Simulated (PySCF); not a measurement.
# Bh⁶¹⁺, Bh⁶²⁺: ionisation energy in even-tempered 18s14p8d4f3g

Each state of bohrium is computed at each level; their differences give the ionisation energy. How far do the methods differ?

Method: unrestricted determinants in a Gaussian basis, no spin-orbit coupling in the energies. Code: PySCF 2.14.0.

## 1. The atom as given

- Element: bohrium (Z = 107)
- Basis: an even-tempered Gaussian basis (18 s from 9.8 bohr⁻², ratio 2.5; 14 p from 13 bohr⁻², ratio 2.5; 8 d from 13 bohr⁻², ratio 2.5; 4 f from 61 bohr⁻², ratio 2.7; 3 g from 91 bohr⁻², ratio 2.7)
- Hamiltonian: scalar relativity by spin-free X2C-1e
- State 1: Bh⁶¹⁺: [Kr] 4d10, closed-shell 1S
- State 2: Bh⁶²⁺: [Kr] 4d9, 2D determinant
- Methods: UHF, LDA, PBE, PBE0, r2SCAN, MP2
- Core shells frozen in the correlated runs: outer shells: [Ar] 3d10 (for Bh⁶¹⁺)

Outer shells as boxes (Hund's rule):

Bh61+ [Kr] 4d10
```
[Kr] core
4d [↑↓][↑↓][↑↓][↑↓][↑↓]
```

Bh62+ [Kr] 4d9
```
[Kr] core
4d [↑↓][↑↓][↑↓][↑↓][↑ ]
```

The runs were made by one driver on top of PySCF. The scripts below sum up each run's settings (the driver also hands on starting orbitals that pick excited configurations, and frozen orbitals as a list rather than a count), and the logs come from the driver's own runs. The driver starts from symmetry-adapted Hartree-Fock orbitals, holds the occupation by maximum overlap and uses a logarithmic radial grid for functionals, so a plain start would take other cycles.

The integrals over 155 functions and the set-up took 2.9 s of CPU time.

## 2. Bh⁶¹⁺: the ladder of methods

UHF:

The input, input.py:

```python
from pyscf import gto, scf, dft, mp, cc
mol = gto.M(atom="Bh 0 0 0", charge=61, spin=0, symmetry="D2h",
            basis=gto.etbs([(0, 18, 9.8, 2.5), (1, 14, 13, 2.5), (2, 8, 13, 2.5), (3, 4, 61, 2.7), (4, 3, 91, 2.7)]),
            nucmod="G")
mf = scf.UHF(mol).sfx2c1e()
mf.irrep_nelec = {'Ag': (8, 8), 'B1g': (2, 2), 'B2g': (2, 2), 'B3g': (2, 2), 'B1u': (3, 3), 'B2u': (3, 3), 'B3u': (3, 3)}
mf.kernel()
```

Standard output:

```text
damping factor = 0
level_shift factor = 0
DIIS = <class 'pyscf.scf.diis.CDIIS'>
diis_start_cycle = 1
diis_space = 10
diis_damp = 0
SCF conv_tol = 1e-09
SCF conv_tol_grad = None
number electrons alpha = 23  beta = 23
cycle= 1 E= -38669.2860389607  delta_E= 5.82e-11  |g|= 9.98e-08  |ddm|= 5.89e-08
converged SCF energy = -38669.2860389607  <S^2> = -1.7763568e-14  2S+1 = 1
```

CPU time 29 s on a shared host, the integrals not counted.

Orbital energies by shell (radii are means over both spins):

```tsv
shell	electrons	mean orbital energy (eV)	spread (eV)	rms radius (bohr)
1s	2	-173448.0	0	0.0118
2s	2	-37418.8	0	0.0483
2p	6	-30153.6	0	0.0479
3s	2	-12420.6	0	0.124
3p	6	-10428.7	0	0.131
3d	10	-8955.9	0	0.122
4s	2	-5572.1	0	0.251
4p	6	-4855.9	0	0.273
4d	10	-4268.6	0	0.276
```

⟨S²⟩ = 0.000, ⟨L²⟩ = 0.00.

Spin-orbit constants on these orbitals (cm⁻¹; bare nucleus, screened nucleus, mean field): 4p 3015000, 2958000, 2950000; 4d 421100, 381700, 374400.

The p, d and f levels are scalar averages; spin-orbit coupling splits them strongly at this Z.

LDA:

Changes to input.py:

```diff
@@ -4,3 +4,3 @@
             nucmod="G")
-mf = scf.UHF(mol).sfx2c1e()
+mf = dft.UKS(mol, xc="LDA,VWN").sfx2c1e()
 mf.irrep_nelec = {'Ag': (8, 8), 'B1g': (2, 2), 'B2g': (2, 2), 'B3g': (2, 2), 'B1u': (3, 3), 'B2u': (3, 3), 'B3u': (3, 3)}
```

Standard output:

```text
damping factor = 0
level_shift factor = 0
DIIS = <class 'pyscf.scf.diis.CDIIS'>
diis_start_cycle = 1
diis_space = 10
diis_damp = 0
SCF conv_tol = 1e-09
SCF conv_tol_grad = None
number electrons alpha = 23  beta = 23
XC functionals = LDA,VWN
    P. A. M. Dirac.,  Math. Proc. Cambridge Philos. Soc. 26, 376 (1930)
    F. Bloch.,  Z. Phys. 57, 545 (1929)
    S. H. Vosko, L. Wilk, and M. Nusair.,  Can. J. Phys. 58, 1200 (1980)
cycle= 1 E= -38654.3035538471  delta_E= -0.0612  |g|= 0.148  |ddm|= 0.0618
cycle= 2 E= -38654.3035723689  delta_E= -1.85e-05  |g|= 0.0134  |ddm|= 0.00166
cycle= 3 E= -38654.3035727717  delta_E= -4.03e-07  |g|= 0.00103  |ddm|= 0.000255
cycle= 4 E= -38654.3035727765  delta_E= -4.82e-09  |g|= 3.14e-05  |ddm|= 3.26e-05
cycle= 5 E= -38654.3035727765  delta_E= 1.46e-11  |g|= 9.77e-08  |ddm|= 1.32e-06
converged SCF energy = -38654.3035727765  <S^2> = -1.7763568e-14  2S+1 = 1
```

CPU time 2.4 s on a shared host, the integrals not counted.

PBE:

Changes to input.py:

```diff
@@ -4,3 +4,3 @@
             nucmod="G")
-mf = dft.UKS(mol, xc="LDA,VWN").sfx2c1e()
+mf = dft.UKS(mol, xc="PBE").sfx2c1e()
 mf.irrep_nelec = {'Ag': (8, 8), 'B1g': (2, 2), 'B2g': (2, 2), 'B3g': (2, 2), 'B1u': (3, 3), 'B2u': (3, 3), 'B3u': (3, 3)}
```

Standard output:

```text
damping factor = 0
level_shift factor = 0
DIIS = <class 'pyscf.scf.diis.CDIIS'>
diis_start_cycle = 1
diis_space = 10
diis_damp = 0
SCF conv_tol = 1e-09
SCF conv_tol_grad = None
number electrons alpha = 23  beta = 23
XC functionals = PBE
    J. P. Perdew, K. Burke, and M. Ernzerhof.,  Phys. Rev. Lett. 77, 3865 (1996)
    J. P. Perdew, K. Burke, and M. Ernzerhof.,  Phys. Rev. Lett. 78, 1396 (1997)
    J. P. Perdew, K. Burke, and M. Ernzerhof.,  Phys. Rev. Lett. 77, 3865 (1996)
    J. P. Perdew, K. Burke, and M. Ernzerhof.,  Phys. Rev. Lett. 78, 1396 (1997)
cycle= 1 E= -38679.4772997034  delta_E= -0.061  |g|= 0.101  |ddm|= 0.0493
cycle= 2 E= -38679.4773089102  delta_E= -9.21e-06  |g|= 0.00614  |ddm|= 0.00226
cycle= 3 E= -38679.4773091184  delta_E= -2.08e-07  |g|= 0.0011  |ddm|= 0.000272
cycle= 4 E= -38679.4773091238  delta_E= -5.46e-09  |g|= 1.32e-05  |ddm|= 3.25e-05
cycle= 5 E= -38679.4773091238  delta_E= -7.28e-12  |g|= 3.82e-07  |ddm|= 7.62e-07
converged SCF energy = -38679.4773091238  <S^2> = -1.7763568e-14  2S+1 = 1
```

It used 3.1 s of CPU time after the integrals (shared host).

PBE0:

Changes to input.py:

```diff
@@ -4,3 +4,3 @@
             nucmod="G")
-mf = dft.UKS(mol, xc="PBE").sfx2c1e()
+mf = dft.UKS(mol, xc="PBE0").sfx2c1e()
 mf.irrep_nelec = {'Ag': (8, 8), 'B1g': (2, 2), 'B2g': (2, 2), 'B3g': (2, 2), 'B1u': (3, 3), 'B2u': (3, 3), 'B3u': (3, 3)}
```

Standard output:

```text
damping factor = 0
level_shift factor = 0
DIIS = <class 'pyscf.scf.diis.CDIIS'>
diis_start_cycle = 1
diis_space = 10
diis_damp = 0
SCF conv_tol = 1e-09
SCF conv_tol_grad = None
number electrons alpha = 23  beta = 23
XC functionals = PBE0
    C. Adamo and V. Barone.,  J. Chem. Phys. 110, 6158 (1999)
    M. Ernzerhof and G. E. Scuseria.,  J. Chem. Phys. 110, 5029 (1999)
cycle= 1 E= -38677.6474187714  delta_E= -0.034  |g|= 0.0649  |ddm|= 0.0361
cycle= 2 E= -38677.647423506  delta_E= -4.73e-06  |g|= 0.00416  |ddm|= 0.00162
cycle= 3 E= -38677.6474235944  delta_E= -8.84e-08  |g|= 0.000675  |ddm|= 0.000164
cycle= 4 E= -38677.6474235963  delta_E= -1.91e-09  |g|= 6.15e-06  |ddm|= 1.87e-05
cycle= 5 E= -38677.6474235963  delta_E= 2.91e-11  |g|= 3.06e-07  |ddm|= 3.53e-07
converged SCF energy = -38677.6474235963  <S^2> = -1.7763568e-14  2S+1 = 1
```

It used 6.2 s of CPU time after the integrals (shared host).

r2SCAN:

Changes to input.py:

```diff
@@ -4,3 +4,3 @@
             nucmod="G")
-mf = dft.UKS(mol, xc="PBE0").sfx2c1e()
+mf = dft.UKS(mol, xc="R2SCAN").sfx2c1e()
 mf.irrep_nelec = {'Ag': (8, 8), 'B1g': (2, 2), 'B2g': (2, 2), 'B3g': (2, 2), 'B1u': (3, 3), 'B2u': (3, 3), 'B3u': (3, 3)}
```

Standard output:

```text
damping factor = 0
level_shift factor = 0
DIIS = <class 'pyscf.scf.diis.CDIIS'>
diis_start_cycle = 1
diis_space = 10
diis_damp = 0
SCF conv_tol = 1e-09
SCF conv_tol_grad = None
number electrons alpha = 23  beta = 23
XC functionals = R2SCAN
    J. W. Furness, A. D. Kaplan, J. Ning, J. P. Perdew, and J. Sun.,  J. Phys. Chem. Lett. 11, 8208-8215 (2020)
    J. W. Furness, A. D. Kaplan, J. Ning, J. P. Perdew, and J. Sun.,  J. Phys. Chem. Lett. 11, 9248-9248 (2020)
    J. W. Furness, A. D. Kaplan, J. Ning, J. P. Perdew, and J. Sun.,  J. Phys. Chem. Lett. 11, 8208-8215 (2020)
    J. W. Furness, A. D. Kaplan, J. Ning, J. P. Perdew, and J. Sun.,  J. Phys. Chem. Lett. 11, 9248-9248 (2020)
cycle= 1 E= -38677.3083224151  delta_E= -0.0284  |g|= 0.077  |ddm|= 0.0336
cycle= 2 E= -38677.308323801  delta_E= -1.39e-06  |g|= 0.00161  |ddm|= 0.000422
cycle= 3 E= -38677.3083238057  delta_E= -4.68e-09  |g|= 0.000173  |ddm|= 2.75e-05
cycle= 4 E= -38677.3083238058  delta_E= -1.46e-10  |g|= 1.24e-05  |ddm|= 4.83e-06
converged SCF energy = -38677.3083238058  <S^2> = -2.1316282e-14  2S+1 = 1
```

It used 5.7 s of CPU time after the integrals (shared host).

MP2 (outer shells):

Changes to input.py:

```diff
@@ -4,4 +4,5 @@
             nucmod="G")
-mf = dft.UKS(mol, xc="R2SCAN").sfx2c1e()
+mf = scf.UHF(mol).sfx2c1e()
 mf.irrep_nelec = {'Ag': (8, 8), 'B1g': (2, 2), 'B2g': (2, 2), 'B3g': (2, 2), 'B1u': (3, 3), 'B2u': (3, 3), 'B3u': (3, 3)}
 mf.kernel()
+mp.UMP2(mf, frozen=14).kernel()
```

The driver printed no log here.

It used 3.2 s of CPU time after the integrals (shared host).

With 18 electrons correlated, the MP2 correlation energy is -0.36876 hartree (-0.12073 same spin, -0.24804 opposite spin); the SCS form gives -0.33789. Largest pairs of shells: 4d-4d -0.1842, 4p-4d -0.0999, 4s-4d -0.0339, 4p-4p -0.0313, 4s-4p -0.0163.

Radial density 4πr²ρ of Bh⁶¹⁺ at UHF, without picture-change correction:

```tsv
r (bohr)	density
0.000285	28.1
0.000480	46.9
0.000807	74.4
0.00136	111
0.00228	153
0.00384	183
0.00646	178
0.0109	144
0.0183	159
0.0308	221
0.0517	179
0.0870	206
0.146	112
0.246	103
0.414	15.0
0.697	0.0444
```

## 3. Bh⁶²⁺, method by method

UHF:

The input, input.py:

```python
from pyscf import gto, scf, dft, mp, cc
mol = gto.M(atom="Bh 0 0 0", charge=62, spin=1, symmetry="D2h",
            basis=gto.etbs([(0, 18, 9.8, 2.5), (1, 14, 13, 2.5), (2, 8, 13, 2.5), (3, 4, 61, 2.7), (4, 3, 91, 2.7)]),
            nucmod="G")
mf = scf.UHF(mol).sfx2c1e()
mf.irrep_nelec = {'Ag': (8, 7), 'B1g': (2, 2), 'B2g': (2, 2), 'B3g': (2, 2), 'B1u': (3, 3), 'B2u': (3, 3), 'B3u': (3, 3)}
mf.kernel()
```

Standard output:

```text
damping factor = 0
level_shift factor = 0
DIIS = <class 'pyscf.scf.diis.CDIIS'>
diis_start_cycle = 1
diis_space = 10
diis_damp = 0
SCF conv_tol = 1e-09
SCF conv_tol_grad = None
number electrons alpha = 23  beta = 22
cycle= 1 E= -38512.4892174911  delta_E= -0.0044  |g|= 0.0341  |ddm|= 0.0138
cycle= 2 E= -38512.4892326219  delta_E= -1.51e-05  |g|= 0.0024  |ddm|= 0.000863
cycle= 3 E= -38512.4892327083  delta_E= -8.64e-08  |g|= 6.09e-05  |ddm|= 6.82e-05
cycle= 4 E= -38512.4892327083  delta_E= -7.28e-12  |g|= 4.86e-06  |ddm|= 1.56e-06
converged SCF energy = -38512.4892327083  <S^2> = 0.75007546  2S+1 = 2.0000755
```

CPU time 29 s on a shared host, the integrals not counted.

Orbital energies by shell (radii are means over both spins):

```tsv
shell	electrons	mean orbital energy (eV)	spread (eV)	rms radius (bohr)
1s α	1	-173573.4	0	0.0118
1s β	1	-173573.4	0	0.0118
2s α	1	-37544.1	0	0.0483
2s β	1	-37540.7	0	0.0483
2p α	3	-30279.0	3.894	0.0479
2p β	3	-30275.0	0.866	0.0479
3s α	1	-12532.9	0	0.123
3s β	1	-12531.2	0	0.123
3p α	3	-10540.0	6.082	0.131
3p β	3	-10538.0	3.998	0.131
3d α	5	-9069.2	7.230	0.122
3d β	5	-9065.1	10.372	0.122
4s α	1	-5667.4	0	0.250
4s β	1	-5657.6	0	0.250
4p α	3	-4947.8	8.151	0.272
4p β	3	-4936.5	5.341	0.272
4d α	5	-4360.5	10.109	0.274
4d β	4	-4354.7	7.342	0.274
```

⟨S²⟩ = 0.750, ⟨L²⟩ = 6.00.

Spin-orbit constants on these orbitals (cm⁻¹; bare nucleus, screened nucleus, mean field): 4d 426100, 386300, 379100. To first order in LS coupling the lowest level has J = 5/2 and lies 47.0 eV below the centre of the term.

Spin-orbit coupling, absent here, splits the open shell strongly.

LDA:

Changes to input.py:

```diff
@@ -4,3 +4,3 @@
             nucmod="G")
-mf = scf.UHF(mol).sfx2c1e()
+mf = dft.UKS(mol, xc="LDA,VWN").sfx2c1e()
 mf.irrep_nelec = {'Ag': (8, 7), 'B1g': (2, 2), 'B2g': (2, 2), 'B3g': (2, 2), 'B1u': (3, 3), 'B2u': (3, 3), 'B3u': (3, 3)}
```

Standard output:

```text
damping factor = 0
level_shift factor = 0
DIIS = <class 'pyscf.scf.diis.CDIIS'>
diis_start_cycle = 1
diis_space = 10
diis_damp = 0
SCF conv_tol = 1e-09
SCF conv_tol_grad = None
number electrons alpha = 23  beta = 22
XC functionals = LDA,VWN
    P. A. M. Dirac.,  Math. Proc. Cambridge Philos. Soc. 26, 376 (1930)
    F. Bloch.,  Z. Phys. 57, 545 (1929)
    S. H. Vosko, L. Wilk, and M. Nusair.,  Can. J. Phys. 58, 1200 (1980)
cycle= 1 E= -38497.5302363856  delta_E= -0.0618  |g|= 0.15  |ddm|= 0.0594
cycle= 2 E= -38497.5302570759  delta_E= -2.07e-05  |g|= 0.0131  |ddm|= 0.00172
cycle= 3 E= -38497.5302574547  delta_E= -3.79e-07  |g|= 0.000986  |ddm|= 0.000245
cycle= 4 E= -38497.5302574589  delta_E= -4.15e-09  |g|= 2.69e-05  |ddm|= 3.01e-05
cycle= 5 E= -38497.5302574589  delta_E= 1.46e-11  |g|= 1.45e-07  |ddm|= 1.11e-06
converged SCF energy = -38497.5302574589  <S^2> = 0.75000456  2S+1 = 2.0000046
```

CPU time 2.8 s on a shared host, the integrals not counted.

PBE:

Changes to input.py:

```diff
@@ -4,3 +4,3 @@
             nucmod="G")
-mf = dft.UKS(mol, xc="LDA,VWN").sfx2c1e()
+mf = dft.UKS(mol, xc="PBE").sfx2c1e()
 mf.irrep_nelec = {'Ag': (8, 7), 'B1g': (2, 2), 'B2g': (2, 2), 'B3g': (2, 2), 'B1u': (3, 3), 'B2u': (3, 3), 'B3u': (3, 3)}
```

Standard output:

```text
damping factor = 0
level_shift factor = 0
DIIS = <class 'pyscf.scf.diis.CDIIS'>
diis_start_cycle = 1
diis_space = 10
diis_damp = 0
SCF conv_tol = 1e-09
SCF conv_tol_grad = None
number electrons alpha = 23  beta = 22
XC functionals = PBE
    J. P. Perdew, K. Burke, and M. Ernzerhof.,  Phys. Rev. Lett. 77, 3865 (1996)
    J. P. Perdew, K. Burke, and M. Ernzerhof.,  Phys. Rev. Lett. 78, 1396 (1997)
    J. P. Perdew, K. Burke, and M. Ernzerhof.,  Phys. Rev. Lett. 77, 3865 (1996)
    J. P. Perdew, K. Burke, and M. Ernzerhof.,  Phys. Rev. Lett. 78, 1396 (1997)
cycle= 1 E= -38522.7020467219  delta_E= -0.0623  |g|= 0.104  |ddm|= 0.0477
cycle= 2 E= -38522.702057474  delta_E= -1.08e-05  |g|= 0.00581  |ddm|= 0.0022
cycle= 3 E= -38522.702057644  delta_E= -1.7e-07  |g|= 0.000967  |ddm|= 0.000243
cycle= 4 E= -38522.702057648  delta_E= -4e-09  |g|= 9.44e-06  |ddm|= 2.78e-05
cycle= 5 E= -38522.702057648  delta_E= 7.28e-12  |g|= 3.63e-07  |ddm|= 5.31e-07
converged SCF energy = -38522.702057648  <S^2> = 0.75000846  2S+1 = 2.0000085
```

It used 4.1 s of CPU time after the integrals (shared host).

PBE0:

Changes to input.py:

```diff
@@ -4,3 +4,3 @@
             nucmod="G")
-mf = dft.UKS(mol, xc="PBE").sfx2c1e()
+mf = dft.UKS(mol, xc="PBE0").sfx2c1e()
 mf.irrep_nelec = {'Ag': (8, 7), 'B1g': (2, 2), 'B2g': (2, 2), 'B3g': (2, 2), 'B1u': (3, 3), 'B2u': (3, 3), 'B3u': (3, 3)}
```

Standard output:

```text
damping factor = 0
level_shift factor = 0
DIIS = <class 'pyscf.scf.diis.CDIIS'>
diis_start_cycle = 1
diis_space = 10
diis_damp = 0
SCF conv_tol = 1e-09
SCF conv_tol_grad = None
number electrons alpha = 23  beta = 22
XC functionals = PBE0
    C. Adamo and V. Barone.,  J. Chem. Phys. 110, 6158 (1999)
    M. Ernzerhof and G. E. Scuseria.,  J. Chem. Phys. 110, 5029 (1999)
cycle= 1 E= -38520.8440160986  delta_E= -0.0359  |g|= 0.0685  |ddm|= 0.0356
cycle= 2 E= -38520.8440220839  delta_E= -5.99e-06  |g|= 0.00389  |ddm|= 0.00158
cycle= 3 E= -38520.8440221536  delta_E= -6.97e-08  |g|= 0.000589  |ddm|= 0.000144
cycle= 4 E= -38520.8440221549  delta_E= -1.35e-09  |g|= 4.37e-06  |ddm|= 1.59e-05
cycle= 5 E= -38520.844022155  delta_E= -3.64e-11  |g|= 2.86e-07  |ddm|= 2.12e-07
converged SCF energy = -38520.844022155  <S^2> = 0.7500186  2S+1 = 2.0000186
```

It used 7.2 s of CPU time after the integrals (shared host).

r2SCAN:

Changes to input.py:

```diff
@@ -4,3 +4,3 @@
             nucmod="G")
-mf = dft.UKS(mol, xc="PBE0").sfx2c1e()
+mf = dft.UKS(mol, xc="R2SCAN").sfx2c1e()
 mf.irrep_nelec = {'Ag': (8, 7), 'B1g': (2, 2), 'B2g': (2, 2), 'B3g': (2, 2), 'B1u': (3, 3), 'B2u': (3, 3), 'B3u': (3, 3)}
```

Standard output:

```text
damping factor = 0
level_shift factor = 0
DIIS = <class 'pyscf.scf.diis.CDIIS'>
diis_start_cycle = 1
diis_space = 10
diis_damp = 0
SCF conv_tol = 1e-09
SCF conv_tol_grad = None
number electrons alpha = 23  beta = 22
XC functionals = R2SCAN
    J. W. Furness, A. D. Kaplan, J. Ning, J. P. Perdew, and J. Sun.,  J. Phys. Chem. Lett. 11, 8208-8215 (2020)
    J. W. Furness, A. D. Kaplan, J. Ning, J. P. Perdew, and J. Sun.,  J. Phys. Chem. Lett. 11, 9248-9248 (2020)
    J. W. Furness, A. D. Kaplan, J. Ning, J. P. Perdew, and J. Sun.,  J. Phys. Chem. Lett. 11, 8208-8215 (2020)
    J. W. Furness, A. D. Kaplan, J. Ning, J. P. Perdew, and J. Sun.,  J. Phys. Chem. Lett. 11, 9248-9248 (2020)
cycle= 1 E= -38520.4723709912  delta_E= -0.0305  |g|= 0.0806  |ddm|= 0.0334
cycle= 2 E= -38520.4723743919  delta_E= -3.4e-06  |g|= 0.00177  |ddm|= 0.000596
cycle= 3 E= -38520.4723743977  delta_E= -5.81e-09  |g|= 0.000131  |ddm|= 2.45e-05
cycle= 4 E= -38520.4723743977  delta_E= -5.09e-11  |g|= 1.44e-05  |ddm|= 3.7e-06
converged SCF energy = -38520.4723743977  <S^2> = 0.7500218  2S+1 = 2.0000218
```

It used 6 s of CPU time after the integrals (shared host).

MP2 (outer shells):

Changes to input.py:

```diff
@@ -4,4 +4,5 @@
             nucmod="G")
-mf = dft.UKS(mol, xc="R2SCAN").sfx2c1e()
+mf = scf.UHF(mol).sfx2c1e()
 mf.irrep_nelec = {'Ag': (8, 7), 'B1g': (2, 2), 'B2g': (2, 2), 'B3g': (2, 2), 'B1u': (3, 3), 'B2u': (3, 3), 'B3u': (3, 3)}
 mf.kernel()
+mp.UMP2(mf, frozen=14).kernel()
```

The driver printed no log here.

CPU time 4.4 s on a shared host, the integrals not counted.

With 17 electrons correlated, the MP2 correlation energy is -0.35007 hartree (-0.11201 same spin, -0.23806 opposite spin); the SCS form gives -0.32301. Largest pairs of shells: 4d-4d -0.1508, 4p-4d -0.1141, 4p-4p -0.0324, 4s-4d -0.0313, 4s-4p -0.0183.

Radial density 4πr²ρ of Bh⁶²⁺ at UHF, without picture-change correction:

```tsv
r (bohr)	density	spin density
0.000285	28.1	0.000
0.000480	46.9	0.000
0.000807	74.4	0.000
0.00136	111	-0.001
0.00228	153	-0.001
0.00384	183	-0.001
0.00646	178	0.000
0.0109	145	0.005
0.0183	159	0.050
0.0308	221	0.385
0.0517	178	1.610
0.0870	205	1.833
0.146	111	0.243
0.246	98.7	5.266
0.414	13.7	0.852
0.697	0.0392	0.003
```

## 4. Orbital energies side by side

Highest occupied Hartree-Fock shell of each state: Bh⁶¹⁺ 4d at -4268.6 eV; Bh⁶²⁺ 4d β at -4354.7 eV.

## 5. Differences of total energies

Ionisation energy: Bh⁶¹⁺ [Kr] 4d10 (1S) → Bh⁶²⁺ [Kr] 4d9 (2D).

```tsv
method	value (eV)	less the reference (eV)	CPU time, both states (s)
UHF	4266.7	+3.7	58
LDA	4266.0	+3.0	5.3
PBE	4266.1	+3.1	7.2
PBE0	4266.8	+3.8	13
r2SCAN	4267.7	+4.7	12
MP2 (outer shells)	4267.2	+4.2	66
SCS-MP2 (outer shells)	4267.1	+4.1	66
```

Reference: 4216 ± 12 eV (theoretical estimate listed by NIST; NIST Atomic Spectra Database, ionization energies). A first-order spin-orbit estimate (lowest level to lowest level, LS coupling) adds -47.002 eV; the last energy column includes it. For this ion Breit and QED terms and the two-electron picture change, all absent here, are large against electron correlation.

Times are CPU seconds on a shared host without the integrals; correlated rows include their Hartree-Fock run, whose time holds the symmetry-adapted start and any spin-orbit constants, while functionals begin from orbitals already made.

## 6. Summary of results

```
                quantity                                                          value
ionisation energy, Bh⁶¹⁺  UHF 4266.7, MP2 (outer shells) 4267.2 eV; reference 4216 ± 12
```

In words: The methods span 1.704 eV, from LDA (4266.0) to r2SCAN (4267.7). The reference is uncertain or not like for like (spin-orbit coupling or other relativistic terms), so no ranking of close methods is drawn. The basis is finite, and no extrapolation was made.
